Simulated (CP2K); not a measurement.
**PDG run of CH6FNO2Si (SMILES NC(O)(F)O[SiH3])**

Wanted: energy and forces of CH6FNO2Si. 

Program for the calculation: CP2K 2026.2.

1 further run of the same task is left out (set aside as unsound or not needed).

## (1) The molecule

The species is CH6FNO2Si (12 atoms), meant as a singlet with charge 0. SMILES: `NC(O)(F)O[SiH3]`. The shape comes from a force field and isn't a relaxed structure. This is one conformer, not always the lowest.

Bond lengths: N1–C2 1.387 Å, C2–O3 1.417 Å, C2–F4 1.425 Å, C2–O5 1.399 Å, O5–Si6 1.634 Å, N1–H7 1.014 Å, N1–H8 0.973 Å, O3–H9 0.989 Å, Si6–H10 1.495 Å, Si6–H11 1.456 Å, Si6–H12 1.507 Å. Some angles: N1–C2–O3 110.1°, N1–C2–F4 107.9°, N1–C2–O5 108.4°, O3–C2–F4 107.7°, O3–C2–O5 113.6°, F4–C2–O5 109.0°, C2–O5–Si6 118.7°, C2–N1–H7 105.2°, C2–N1–H8 109.1°, C2–O3–H9 97.1°.

## (2) Energy and gradient at PDG

File molecule.xyz:

```xyz
12

N     -1.193800     1.108500     1.217200
C     -0.383100     0.660300     0.185100
O     -0.933800     1.034800    -1.065100
F      0.882500     1.302900     0.310900
O     -0.208900    -0.720600     0.329500
Si     0.987100    -1.453400    -0.508200
H     -2.098100     0.682200     1.048100
H     -0.835900     0.792000     2.064400
H     -0.208400     1.648200    -1.338700
H      0.667900    -2.910500    -0.605600
H      1.109500    -0.876000    -1.838800
H      2.291800    -1.323600     0.235400
```

File job.inp:

```
&GLOBAL
  PROJECT_NAME job
  RUN_TYPE ENERGY_FORCE
  PRINT_LEVEL MEDIUM
&END

&FORCE_EVAL
  METHOD QUICKSTEP
  &DFT
    CHARGE 0
    MULTIPLICITY 1
    &QS
      METHOD PDG
      EPS_DEFAULT 1.0E-10
      &SE
        &COULOMB
          CUTOFF [angstrom] 50
          RC_RANGE [angstrom] 0
        &END
        &EXCHANGE
          CUTOFF [angstrom] 50
          RC_RANGE [angstrom] 0
        &END
      &END
    &END
    &POISSON
      PERIODIC NONE
      POISSON_SOLVER ANALYTIC
    &END
    &SCF
      SCF_GUESS ATOMIC
      EPS_SCF 1.0E-06
      MAX_SCF 50
      &OT ON
        MINIMIZER CG
        PRECONDITIONER FULL_SINGLE_INVERSE
      &END
      &OUTER_SCF
        EPS_SCF 1.0E-06
        MAX_SCF 10
      &END
    &END
    ! extra output
    &PRINT
      &MOMENTS
        PERIODIC F
        REFERENCE COM
        MAX_MOMENT 1
      &END
      &MO_CUBES
        NLUMO 1
        NHOMO -1
        WRITE_CUBE F
      &END
      &HIRSHFELD OFF
      &END
    &END
  &END
  ! structure
  &SUBSYS
    &CELL
      ABC [angstrom] 16.4 16.6 15.9
      PERIODIC NONE
    &END
    &TOPOLOGY
      COORD_FILE_NAME molecule.xyz
      COORD_FILE_FORMAT XYZ
      &CENTER_COORDINATES
      &END
    &END
  &END
  &PRINT
    &FORCES ON
    &END
  &END
&END
```

The run is started by

```sh
$ OMP_NUM_THREADS=1 cp2k.psmp job.inp > job.out
```

What it wrote:

```text
CP2K| version string:                                       CP2K version 2026.2
[...]
 GLOBAL| Method name                                                        CP2K
[...]
 GLOBAL| Run type                                                   ENERGY_FORCE
[...]
                             - Atoms:                                         12
[...]
                             - Spherical basis functions:                     30
[...]
 Number of electrons:                                                         38
[...]
     1 OT CG       0.80E-01    0.0     0.27825271       -48.3947939427 -4.84E+01
[...]
     9 OT CG       0.26E+00    0.0     0.00000048       -54.5957589436 -7.58E-11
  *** SCF run converged in     9 steps ***
  Core-core repulsion energy [eV]:                           3546.30822608025346
  Core Hamiltonian energy [eV]:                             -2438.04202632630177
  Two-electron integral energy [eV]:                        -5187.78470661780921
  Electronic energy [eV]:                                   -5031.93437963520591
  Total energy [eV]:                                        -1485.62615355495313
  Atomic reference energy [eV]:                              1480.79310856740835
  Heat of formation [kcal/mol]:                              -111.45267393936813
[...]
 SE_DIPOLE| Moment [Debye]         -0.70935293       1.27276958       0.24138207
 SE_DIPOLE| Derivative [a.u.]       0.00000000       0.00000000       0.00000000
 *** WARNING in qs_scf_post_se.F:140 :: Printing of MO cube files not ***
 *** implemented for Semi-Empirical method.                           ***
 ENERGY| Total FORCE_EVAL ( QS ) energy [hartree]            -54.595758943638600
 FORCES| Atomic forces [hartree/bohr]
 FORCES|   Atom     x               y               z               |f|
 FORCES|      1 -6.04517018E-02  4.23985848E-03  2.92459778E-02   6.72882744E-02
 FORCES|      2  3.42244273E-02 -1.99800911E-02 -4.70749380E-02   6.15350734E-02
 FORCES|      3  4.67806458E-02  9.11608654E-03  1.30561265E-02   4.94165387E-02
 FORCES|      4 -4.49174174E-03 -5.23698116E-03 -7.02396109E-03   9.84569678E-03
 FORCES|      5  1.05906027E-02  1.20439265E-02 -1.81269577E-02   2.42033805E-02
 FORCES|      6  1.33999685E-02 -1.50681879E-02  4.07408681E-03   2.05720107E-02
 FORCES|      7  6.50909318E-03  1.45653607E-02  1.29533917E-02   2.05501431E-02
 FORCES|      8 -1.84042695E-03  9.90625576E-04  2.04517276E-02   2.05582507E-02
 FORCES|      9 -2.76965436E-02 -1.54221332E-02 -3.95579032E-03   3.19466586E-02
 FORCES|     10  3.71544309E-03  2.49552939E-02  1.74554506E-03   2.52906729E-02
 FORCES|     11  2.20763009E-03 -7.45826123E-03  9.64763347E-03   1.23925834E-02
 FORCES|     12 -2.29473967E-02 -2.74549702E-03 -1.49928417E-02   2.75482499E-02
 FORCES| Sum    -2.76167977E-15 -1.42594270E-15  1.63757896E-15
[...]
```

It took 0.93 s on 1 thread of Arm Neoverse V1, shared host.

## (3) Results

Level: PDG.

| quantity | value |
| --- | --- |
| total energy | -54.59576 Eh |
| dipole moment (of the density that the program reports) | 1.48 D |
| heat of formation at this unrelaxed shape | -111.5 kcal/mol |
| largest force on an atom | 3.460 eV/Å |

The largest force is 3.46 eV/Å: the shape isn't a stationary point for this species at this level.
